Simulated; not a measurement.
# Fe2AuF6 (element-swapped structure, charge -1): how the settings move a single-point run, part 2 of 3

Question: which choices in the input matter for Fe2AuF6 (element-swapped structure, charge -1)?

Reference level DFT PBE, plane waves, PAW, scalar-relativistic, no spin polarisation. Earlier steps stand in the parts before.

## (4) Variant: starting moments, spin_polarized true, lower_state_search light

Contents of input.yaml:

```yaml
crystal:
  lattice:
    - [2.471313, 4.280437, 0.0]
    - [-2.471313, 4.280437, 0.0]
    - [0.0, 0.0, 4.089539]
  atoms:
    - { symbol: Fe, position: [0.3333, 0.3334, 0.7], spin: 2.0 }
    - { symbol: Fe, position: [0.6667, 0.6666, 0.3], spin: 3.0 }
    - { symbol: Au, position: [0.0, 0.0, 0.0], spin: 2.0 }
    - { symbol: F, position: [0.148, 0.704, 0.22], spin: 2.0 }
    - { symbol: F, position: [0.148, 0.148, 0.22], spin: 3.0 }
    - { symbol: F, position: [0.704, 0.148, 0.22], spin: 1.0 }
    - { symbol: F, position: [0.852, 0.296, 0.78], spin: 1.0 }
    - { symbol: F, position: [0.296, 0.852, 0.78], spin: 2.0 }
    - { symbol: F, position: [0.852, 0.852, 0.78], spin: 2.0 }
  symmetry: { tolerance: 0.0003 }
kpoints:
  mp_grid: { grid: [4, 4, 5], shift: [0, 0, 0] }
magnetization:
  spin_polarized: true
scf:
  occupations: { method: fermi_dirac }
  lower_state_search: light
hamiltonian:
  pseudopotentials: { kind: paw }
  xc: pbe
total_charge: -1
basis:
  ecutwfc: 420
output:
  forces: true
  stress: true
  eigenvalues: true
  write_density: true
  write_potential: true
  elf: true
  volumetric_format: npy
```

Command:

```bash
> dft run input.yaml --threads 1 --pin off --max-ram 2560MiB --backend cpu --events-out ev --progress --plain --runs-dir out
```

Output:

```text
Warning: where an SCF of this run starts from atoms to list the orders of its open shells, Au (site 2, from 0) starts with 1.00 μB on its 6s shell, in the place of the 2.00 μB that the deck gives it: its open shells can hold no more by Hund's first rule. To start from spheres of the given moment, type scf.initial_density.shell_occupations: []
Warning: where an SCF of this run starts from atoms to list the orders of its open shells, F (sites 3, 7, 8, from 0) starts with 1.00 μB on its 2p shell, in the place of the 2.00 μB that the deck gives it: its open shells can hold no more by Hund's first rule. To start from spheres of the given moment, type scf.initial_density.shell_occupations: []
Warning: where an SCF of this run starts from atoms to list the orders of its open shells, F (site 4, from 0) starts with 1.00 μB on its 2p shell, in the place of the 3.00 μB that the deck gives it: its open shells can hold no more by Hund's first rule. To start from spheres of the given moment, type scf.initial_density.shell_occupations: []
Warning: RAYON_NUM_THREADS=1 ignored (pool sized by the plan → 1); use --threads N
Engine: dft, x86_64-unknown-linux-gnu
Pseudopotentials: kind: paw
Pseudopotential: Fe, paw, valence charge 16, recommended cutoff 420 eV (normal), Fe.paw
Pseudopotential: Au, paw, valence charge 19, recommended cutoff 420 eV (normal), Au.paw
Pseudopotential: F, paw, valence charge 7, recommended cutoff 420 eV (normal), F.paw
Functional definition: PBE
  parameter kappa = 0.804
  parameter beta = 0.06672455060314922
  exchange = pbe_x(kappa = kappa, mu = beta*pi^2/3)
  correlation = pbe_c(beta = beta)
Crystal: 9 atoms, lattice volume = 86.521 Å³
Basis set: ecut = 420 eV, 1675 PW (Γ), exchange–correlation on 72×72×60 points (8 copies of the dense FFT grid, shifted against one another)
Bands: 68, of which v1, the nominal top of the filled ones, is band 47 counted from 1 (46 counted from 0)
Symmetry: 1 space group operations
Space group: P1 (ITA 1), of the structure as read, at distance tolerance 1.3e-3 Å
Magnetic group: BNS 1.1 (UNI 1), of the structure as read, at distance tolerance 1.3e-3 Å
k-points: 42 of 80 (time reversal used)
Non-local potential: Fe, projectors of the file, l = 0: 3, l = 1: 2, l = 2: 3, l = 3: 1
Non-local potential: Au, projectors of the file, l = 0: 3, l = 1: 2, l = 2: 2, l = 3: 1
Non-local potential: F, projectors of the file, l = 0: 2, l = 1: 2, l = 2: 1
PAW form: soft (Blöchl's): semilocal exchange-correlation on the pseudo side does not see the compensation charge
PAW one-centre angular grid: Fe, 590 points (default); XC on 64 Gauss nodes
PAW one-centre angular grid: Au, 590 points (default); XC on 64 Gauss nodes
PAW one-centre angular grid: F, 110 points (default); XC on 64 Gauss nodes
Initial density: superposition of atomic densities (chi_scale 0.1, normalization cell, long waves kept (reshape's long-wave potential 0.17 eV rms))
Starting moments: Σ|m| = 18 μB on 9 of 9 sites
Initial wavefunctions: pseudopotential atomic-orbital guess
Functional: x = pbe(κ = 0.804, μ = 0.2195149727645171), c = pbe(β = 0.06672455060314922)
SCF iter   1: F=—  HF=-26927.374890 eV  |F-HF|=—  |Δ(HF+E_count)|=         —  Δρ=3.78e-1 (↑2.73e-1 ↓3.78e-1)  dr2=4.78e2  dr2_m=1.70e1  M=1.648 μB ∫|m|=1.797 μB  β_m=0.30  ethr=3.10e-3  ⟨swp⟩=6.0  Hψ=22191  notcnv=0  defer=117
Mixer restart at iter 1: flushing history
preconditioner: auto → Kerker (q_TF=auto, 2.766 Å⁻¹)  [metal: Δε(μ)=0.067 eV  Ē_g=18.094 eV  σ=0.100 eV  W_gap=0.17  n_scr=26 (ndim 8)  ℏωp=33.4 eV  f_vac=0.000  D(μ)=7.68/eV (n_scr^D=94)]
spin=Collinear: Kerker preconditioning applied to the charge; magnetization (m = ρ↑ − ρ↓) channel mixes plain (no charge-response kernel on spin).
SCF iter   2: F=—  HF=-26909.601156 eV  |F-HF|=—  |Δ(HF+E_count)|=    1.78e1  Δρ=1.31e-1 (↑1.31e-1 ↓7.00e-2)  dr2=5.00e1  dr2_m=3.88e0  M=4.632 μB ∫|m|=4.701 μB  β_m=0.33  ethr=3.10e-3  ⟨swp⟩=4.0  Hψ=14409  notcnv=0  defer=756
SCF iter   3: F=—  HF=-26904.341247 eV  |F-HF|=—  |Δ(HF+E_count)|=    5.26e0  Δρ=7.87e-2 (↑7.87e-2 ↓5.98e-2)  dr2=2.06e1  dr2_m=1.77e0  M=4.652 μB ∫|m|=4.758 μB  β_m=0.50  ethr=3.10e-3  ⟨swp⟩=3.3  Hψ=10298  notcnv=0  defer=753
SCF iter   4: F=—  HF=-26903.014382 eV  |F-HF|=—  |Δ(HF+E_count)|=    1.33e0  Δρ=4.11e-2 (↑2.58e-2 ↓4.11e-2)  dr2=2.67e0  dr2_m=1.31e-1  M=5.079 μB ∫|m|=5.234 μB  β_m=0.67  ethr=3.10e-3  ⟨swp⟩=3.6  Hψ=12494  notcnv=0  defer=723
SCF iter   5: F=—  HF=-26903.976745 eV  |F-HF|=—  |Δ(HF+E_count)|=   9.62e-1  Δρ=3.59e-2 (↑1.24e-2 ↓3.59e-2)  dr2=9.58e-1  dr2_m=2.92e-1  M=5.706 μB ∫|m|=5.832 μB  β_m=0.83  ethr=2.85e-3  ⟨swp⟩=2.4  Hψ=9881  notcnv=0  defer=708
SCF iter   6: F=—  HF=-26904.469310 eV  |F-HF|=—  |Δ(HF+E_count)|=   4.93e-1  Δρ=2.47e-2 (↑8.49e-3 ↓2.47e-2)  dr2=7.45e-1  dr2_m=7.78e-2  M=6.101 μB ∫|m|=6.206 μB  β_m=0.88  ethr=1.02e-3  ⟨swp⟩=2.2  Hψ=7493  notcnv=0  defer=684
SCF iter   7: F=—  HF=-26904.454267 eV  |F-HF|=—  |Δ(HF+E_count)|=   1.50e-2  Δρ=8.91e-3 (↑8.24e-3 ↓8.91e-3)  dr2=1.25e-1  dr2_m=1.03e-2  M=6.101 μB ∫|m|=6.167 μB  β_m=0.94  ethr=7.93e-4  ⟨swp⟩=2.1  Hψ=10663  notcnv=0  defer=684
SCF iter   8: F=—  HF=-26904.459061 eV  |F-HF|=—  |Δ(HF+E_count)|=   4.79e-3  Δρ=6.96e-3 (↑4.79e-3 ↓6.96e-3)  dr2=7.43e-2  dr2_m=3.61e-3  M=6.081 μB ∫|m|=6.132 μB  β_m=0.82  ethr=1.33e-4  ⟨swp⟩=2.0  Hψ=11504  notcnv=0  defer=682
SCF iter   9: F=—  HF=-26904.452018 eV  |F-HF|=—  |Δ(HF+E_count)|=   7.04e-3  Δρ=2.84e-3 (↑1.95e-3 ↓2.84e-3)  dr2=1.11e-2  dr2_m=8.29e-4  M=6.089 μB ∫|m|=6.133 μB  β_m=0.82  ethr=7.90e-5  ⟨swp⟩=2.0  Hψ=10573  notcnv=0  defer=682
SCF iter  10: F=—  HF=-26904.453912 eV  |F-HF|=—  |Δ(HF+E_count)|=   1.89e-3  Δρ=7.82e-4 (↑7.82e-4 ↓7.45e-4)  dr2=7.22e-4  dr2_m=2.19e-4  M=6.111 μB ∫|m|=6.151 μB  β_m=0.91  ethr=1.18e-5  ⟨swp⟩=2.0  Hψ=9077  notcnv=0  defer=682
SCF iter  11: F=—  HF=-26904.454009 eV  |F-HF|=—  |Δ(HF+E_count)|=   9.72e-5  Δρ=4.33e-4 (↑1.38e-4 ↓4.33e-4)  dr2=1.47e-4  dr2_m=3.43e-5  M=6.113 μB ∫|m|=6.152 μB  β_m=0.95  ethr=7.68e-7  ⟨swp⟩=2.0  Hψ=9655  notcnv=0  defer=682
SCF iter  12: F=—  HF=-26904.454078 eV  |F-HF|=—  |Δ(HF+E_count)|=   6.88e-5  Δρ=2.08e-4 (↑5.89e-5 ↓2.08e-4)  dr2=2.11e-5  dr2_m=8.24e-6  M=6.115 μB ∫|m|=6.153 μB  β_m=0.98  ethr=1.56e-7  ⟨swp⟩=2.0  Hψ=9079  notcnv=0  defer=682
SCF iter  13: F=—  HF=-26904.454094 eV  |F-HF|=—  |Δ(HF+E_count)|=   1.61e-5  Δρ=1.15e-4 (↑7.99e-5 ↓1.15e-4)  dr2=1.52e-5  dr2_m=1.66e-6  M=6.115 μB ∫|m|=6.153 μB  β_m=0.92  ethr=2.24e-8  ⟨swp⟩=2.0  Hψ=9633  notcnv=0  defer=682
SCF iter  14: F=—  HF=-26904.454095 eV  |F-HF|=—  |Δ(HF+E_count)|=   1.63e-6  Δρ=7.76e-5 (↑4.28e-5 ↓7.76e-5)  dr2=9.40e-6  dr2_m=3.79e-7  M=6.116 μB ∫|m|=6.154 μB  β_m=0.96  ethr=1.62e-8  ⟨swp⟩=2.0  Hψ=9813  notcnv=0  defer=682
SCF iter  15: F=—  HF=-26912.415189 eV  |F-HF|=—  |Δ(HF+E_count)|=         —  Δρ=2.32e-1 (↑2.32e-1 ↓2.29e-1)  dr2=1.45e-2  dr2_m=4.21e1  M=0.534 μB ∫|m|=5.737 μB  β_m=1.00  ethr=1.00e-8  ⟨swp⟩=2.0  Hψ=7875  notcnv=0  defer=682
Mixer restart at iter 15: flushing history
SCF iter  16: F=—  HF=-26904.457572 eV  |F-HF|=—  |Δ(HF+E_count)|=    7.96e0  Δρ=1.83e-2 (↑4.82e-3 ↓1.83e-2)  dr2=1.98e-1  dr2_m=8.38e-2  M=0.233 μB ∫|m|=6.178 μB  β_m=0.96  ethr=5.32e-5  ⟨swp⟩=3.6  Hψ=12599  notcnv=0  defer=687
SCF iter  17: F=—  HF=-26904.556903 eV  |F-HF|=—  |Δ(HF+E_count)|=   9.93e-2  Δρ=1.86e-2 (↑1.86e-2 ↓1.32e-2)  dr2=5.92e-1  dr2_m=1.96e-2  M=-0.050 μB ∫|m|=6.395 μB  β_m=0.75  ethr=5.32e-5  ⟨swp⟩=3.0  Hψ=12124  notcnv=0  defer=699
SCF iter  18: F=—  HF=-26904.479168 eV  |F-HF|=—  |Δ(HF+E_count)|=   7.77e-2  Δρ=4.13e-3 (↑4.13e-3 ↓1.55e-3)  dr2=8.84e-3  dr2_m=5.72e-3  M=0.030 μB ∫|m|=6.404 μB  β_m=0.87  ethr=5.32e-5  ⟨swp⟩=2.5  Hψ=11224  notcnv=0  defer=682
SCF iter  19: F=—  HF=-26904.490559 eV  |F-HF|=—  |Δ(HF+E_count)|=   1.14e-2  Δρ=2.94e-3 (↑2.94e-3 ↓1.92e-3)  dr2=1.88e-2  dr2_m=9.33e-4  M=-0.026 μB ∫|m|=6.475 μB  β_m=0.80  ethr=9.40e-6  ⟨swp⟩=2.0  Hψ=10061  notcnv=0  defer=682
SCF iter  20: F=—  HF=-26904.489642 eV  |F-HF|=—  |Δ(HF+E_count)|=   9.17e-4  Δρ=1.33e-3 (↑1.11e-3 ↓1.33e-3)  dr2=3.73e-3  dr2_m=1.04e-4  M=-0.009 μB ∫|m|=6.503 μB  β_m=0.66  ethr=9.40e-6  ⟨swp⟩=2.0  Hψ=9619  notcnv=0  defer=682
SCF iter  21: F=—  HF=-26904.488847 eV  |F-HF|=—  |Δ(HF+E_count)|=   7.95e-4  Δρ=6.67e-4 (↑6.67e-4 ↓5.67e-4)  dr2=6.15e-4  dr2_m=1.11e-4  M=-0.002 μB ∫|m|=6.504 μB  β_m=0.83  ethr=3.97e-6  ⟨swp⟩=2.0  Hψ=9486  notcnv=0  defer=682
SCF iter  22: F=—  HF=-26904.489100 eV  |F-HF|=—  |Δ(HF+E_count)|=   2.54e-4  Δρ=2.52e-4 (↑2.52e-4 ↓1.38e-4)  dr2=6.67e-5  dr2_m=1.45e-5  M=0.003 μB ∫|m|=6.500 μB  β_m=0.92  ethr=6.54e-7  ⟨swp⟩=2.1  Hψ=9120  notcnv=0  defer=666
SCF iter  23: F=—  HF=-26904.489142 eV  |F-HF|=—  |Δ(HF+E_count)|=   4.19e-5  Δρ=1.02e-4 (↑1.01e-4 ↓1.02e-4)  dr2=1.94e-5  dr2_m=2.53e-6  M=-0.000 μB ∫|m|=6.506 μB  β_m=0.96  ethr=7.09e-8  ⟨swp⟩=2.0  Hψ=9869  notcnv=0  defer=666
SCF iter  24: F=—  HF=-26904.489147 eV  |F-HF|=—  |Δ(HF+E_count)|=   4.41e-6  Δρ=4.46e-5 (↑4.46e-5 ↓3.82e-5)  dr2=3.01e-6  dr2_m=2.38e-7  M=0.000 μB ∫|m|=6.506 μB  β_m=0.95  ethr=2.06e-8  ⟨swp⟩=2.0  Hψ=7540  notcnv=0  defer=666
SCF iter  25: F=—  HF=-26904.489147 eV  |F-HF|=—  |Δ(HF+E_count)|=   6.83e-8  Δρ=1.77e-5 (↑1.77e-5 ↓1.65e-5)  dr2=6.81e-7  dr2_m=3.26e-8  M=0.000 μB ∫|m|=6.506 μB  β_m=0.95  ethr=3.20e-9  ⟨swp⟩=2.0  Hψ=9245  notcnv=0  defer=666
SCF iter  26: F=—  HF=-26904.489147 eV  |F-HF|=—  |Δ(HF+E_count)|=   7.53e-9  Δρ=9.07e-6 (↑9.07e-6 ↓8.71e-6)  dr2=1.38e-7  dr2_m=9.41e-9  M=0.000 μB ∫|m|=6.506 μB  β_m=0.97  ethr=7.24e-10  ⟨swp⟩=2.2  Hψ=8696  notcnv=0  defer=666
SCF iter  27: F=—  HF=-26904.489147 eV  |F-HF|=—  |Δ(HF+E_count)|=   1.52e-8  Δρ=3.38e-6 (↑3.38e-6 ↓1.77e-6)  dr2=1.23e-8  dr2_m=2.04e-9  M=0.000 μB ∫|m|=6.506 μB  β_m=0.99  ethr=1.47e-10  ⟨swp⟩=2.0  Hψ=9547  notcnv=0  defer=666
SCF iter  28: F=-26904.489147 eV  HF=-26904.489147 eV  |F-HF|=4.61e-8  |Δ(HF+E_count)|=   1.43e-8  Δρ=5.52e-6 (↑2.80e-6 ↓5.52e-6)  dr2=4.97e-8  dr2_m=4.55e-9  M=-0.000 μB ∫|m|=6.506 μB  ethr=1.31e-11  ⟨swp⟩=14.8  Hψ=41451  notcnv=0
SCF 1 converged in 28 iterations: F = -26904.489147 eV  dr2 = 4.97e-8
WARN: the starting moments were not kept: 1 of 9 ended reversed and 1 kept their direction, counting a site from 0.1 μB. The largest reversed, site 1 (counted from 0, in the order of the report's site_moments_mub), started with +3.0 μB and closes at -2.8e0 μB in its sphere. The net magnetisation is 6.9e-5 μB in size, at most 0.1 of the 18 μB that the starting moments add up to as vectors. The SCF closed on another magnetic arrangement than the starting moments describe; that does not show which of the two is lower. To try another start: change the starting moments (crystal.atoms[].spin, magnetization.per_species, magnetization.initial_magnetization, or on a non-collinear deck that types none of these the spinor_matrix: blocks that start its atoms; where the total moment is fixed, keep their sum and leave initial_magnetization as it is; typed ones take the place of any that the run laid by itself, positive ones on a crystal's lanthanoids without a Hubbard term where scf.initial_density.shell_occupations: [] is typed); see also scf.mixing.spin_hold.
SCF converged after 28 iterations
Magnetization: -0.0001 μB (47.0000 up, 47.0000 down)
Absolute magnetization: 6.5112 μB (∫|ρ↑−ρ↓|, with the PAW one-centre terms)
Spin contamination: 3.0477 ħ² per cell (⟨S²⟩ above its minimum at these occupations)
Per-site moments (μB) at R_I (Å): [(2.8089152604278684, 1.030316367751639), (-2.8089678351602947, 1.030316367751639), (-1.0423032364496399e-6, 0.6410056532071328), (-0.012741993928620268, 0.6410058531164589), (-0.012750990027212366, 0.6410056532071328), (-0.012750811857472032, 0.6410058531164589), (0.012741177353582107, 0.6410058531164586), (0.012750012988519223, 0.6410058531164586), (0.012750350225782652, 0.641005653207133)]
Free energy (F): -26904.489147 eV
Harris-Foulkes:  -26904.489147 eV  (|F-HF|=4.61e-8)
Internal energy: -26904.373556 eV  (E = F + TS)
E sigma→0 (E₀):  -26904.431351 eV
Entropy (-TS):   -0.115591 eV (-12.843 meV/atom)
Fermi energy:    16.454599 eV
--- Per-component energies (eV) ---
  E_band       = -962.381366
  E_kinetic    = 2653.195764
  E_local      = -11239.899105  (includes V_loc(G=0)·N_el)
  E_nonlocal   = 1013.439224
  E_hartree    = 4621.618957
  E_xc         = -958.670064
  E_vxc        = -1214.578014  (∫ρ·V_xc dr)
  E_paw        = -13686.239931  (= ΣΔE_a)
  E_vpaw       = -1417.788052  (= ΣTr[D̂ρ^β])
  E_aug_tail   = 0.016238  (compensation charges beyond the density's cutoff)
  E_ewald      = -9307.834640
  E_smearing   = -0.115591  (= −TS)
  E_closure    = 0.000000  (closes the sum)
  E_deformation_potential = -18.754446  (in the stress; not in F)
  Σ components = -26904.489147   (vs F -26904.489147, Δ=0.00e0)
--- Forces (eV/Å), atoms counted from 1 ---
  atom   1  Fe     0.00083687    -0.00047973    -1.20794480
  atom   2  Fe    -0.00083670     0.00047978     1.20801312
  atom   3  Au     0.00000011    -0.00000072    -0.00002098
  atom   4  F     18.81036553   -10.86016862    15.45035288
  atom   5  F      0.00044728    21.72061019    15.45038491
  atom   6  F    -18.81031639   -10.86069073    15.45033715
  atom   7  F    -18.81040417    10.86019210   -15.45034319
  atom   8  F     18.81036246    10.86069890   -15.45032858
  atom   9  F     -0.00045463   -21.72064274   -15.45038716
  max |Σ_I F_I| component: 6.33e-5 eV/Å
--- Stress (GPa, compression-positive) ---
      188.386347      -0.004833      -0.001982
       -0.004843     188.381024       0.001280
       -0.002002       0.001257     190.083106
  P = ⅓ Tr σ = 188.9502 GPa (1889.502 kbar)
--- Band table (eV; the first three rows and the last of 84) ---
  k-point 0 ↑: bands = ["-97.9126", "-71.9599", "-68.9059", "-50.0344", "-50.0232", "-50.0231", "-38.2157", "-38.2157", "-37.9863", "-35.1606", "-35.1606", "-35.0820", "-16.1842", "-15.8256", "-15.8255", "-13.2716", "-13.2714", "-13.1829", "-1.2168", "-0.9249", "-0.9248", "0.1950", "0.1951", "1.8563", "4.2553", "4.5957", "4.5958", "5.0886", "5.0888", "5.8355", "6.1815", "6.1817", "6.3264", "7.1100", "7.1101", "7.3454", "9.7660", "10.3618", "10.3619", "13.3679", "13.3680", "13.4699", "14.0051", "14.1304", "14.1307", "15.7922", "15.7922", "16.7394", "16.7395", "16.8977", "17.8059", "18.9897", "18.9898", "21.1019", "21.9155", "21.9165", "24.5636", "24.5648", "25.1581", "25.2340", "26.5527", "27.3088", "27.3091", "29.6665", "30.1036", "30.1044", "31.3726", "31.3731"]
  k-point 1 ↑: bands = ["-97.9126", "-71.9599", "-68.9059", "-50.0348", "-50.0231", "-50.0231", "-38.2157", "-38.2157", "-37.9865", "-35.1606", "-35.1605", "-35.0824", "-16.1048", "-15.8567", "-15.8566", "-13.2966", "-13.2242", "-13.2240", "-1.0271", "-0.9483", "-0.9482", "0.0975", "0.0977", "2.0146", "4.1520", "4.3877", "4.3877", "5.4412", "5.4415", "5.6895", "5.8939", "6.2013", "6.2015", "7.2187", "7.2188", "7.2724", "10.0626", "10.2675", "10.2676", "13.3384", "13.3385", "13.4726", "14.1245", "14.1248", "14.4639", "15.7827", "15.7827", "16.6944", "16.6945", "16.9181", "17.4236", "19.0852", "19.0852", "21.1761", "21.9525", "21.9535", "23.7500", "24.6676", "24.6685", "25.2831", "26.5942", "26.5943", "27.2887", "29.4308", "29.4310", "31.1276", "31.5727", "32.1201"]
  k-point 2 ↑: bands = ["-97.9126", "-71.9599", "-68.9059", "-50.0355", "-50.0230", "-50.0230", "-38.2157", "-38.2157", "-37.9869", "-35.1605", "-35.1605", "-35.0829", "-15.9623", "-15.9049", "-15.9048", "-13.4937", "-13.1491", "-13.1489", "-1.0210", "-1.0210", "-0.6839", "0.0087", "0.0089", "2.3707", "3.8805", "4.0734", "4.0735", "4.7898", "6.0038", "6.0618", "6.0620", "6.2676", "6.2678", "7.1390", "7.2694", "7.2695", "10.1060", "10.1061", "10.3879", "13.2817", "13.2817", "13.4762", "14.1069", "14.1071", "15.3767", "15.7580", "15.7580", "16.6413", "16.6585", "16.6586", "17.1449", "19.2051", "19.2051", "20.9576", "22.2204", "22.2212", "22.5359", "24.1359", "24.1361", "25.2429", "26.7536", "26.7542", "28.1920", "28.1924", "28.6167", "30.4629", "32.8598", "32.8599"]
  k-point 41 ↓: bands = ["-97.9127", "-71.9598", "-68.9060", "-50.0355", "-50.0231", "-50.0231", "-38.2157", "-38.2156", "-37.9867", "-35.1608", "-35.1607", "-35.0830", "-15.9687", "-15.8981", "-15.8629", "-13.3916", "-13.2803", "-13.1586", "-1.0853", "-0.9063", "-0.5743", "-0.4137", "0.0342", "2.9643", "3.8201", "4.3001", "4.3578", "5.0388", "5.3425", "5.5468", "5.9588", "6.1451", "6.2233", "6.6694", "6.9095", "7.2512", "9.8391", "10.5679", "11.0761", "13.4152", "13.5654", "13.6096", "14.1383", "14.2060", "15.3109", "15.8047", "16.3195", "16.8164", "16.9542", "17.1099", "17.6439", "18.6252", "18.9691", "19.9668", "20.8719", "21.8922", "23.5190", "23.8060", "24.0734", "24.6386", "28.6004", "29.0580", "29.1519", "29.6848", "30.1824", "30.3781", "30.7737", "31.1511"]
```

Run time: 84 s. Hardware: 1 thread of Intel Xeon 6975P-C (Granite Rapids), shared host; peak memory 0.83 GiB.

Changing the spin polarisation and search for lower states moves the energy by -284.4 meV/atom, and the pressure goes from 180.8 to 189.0 GPa, the absolute moment goes from 0.00 to 6.51 μB and the largest force goes from 26.59 to 26.66 eV/Å. The runs ended in different states; this one is the lower.

(Part 2 of 3 ends here.)
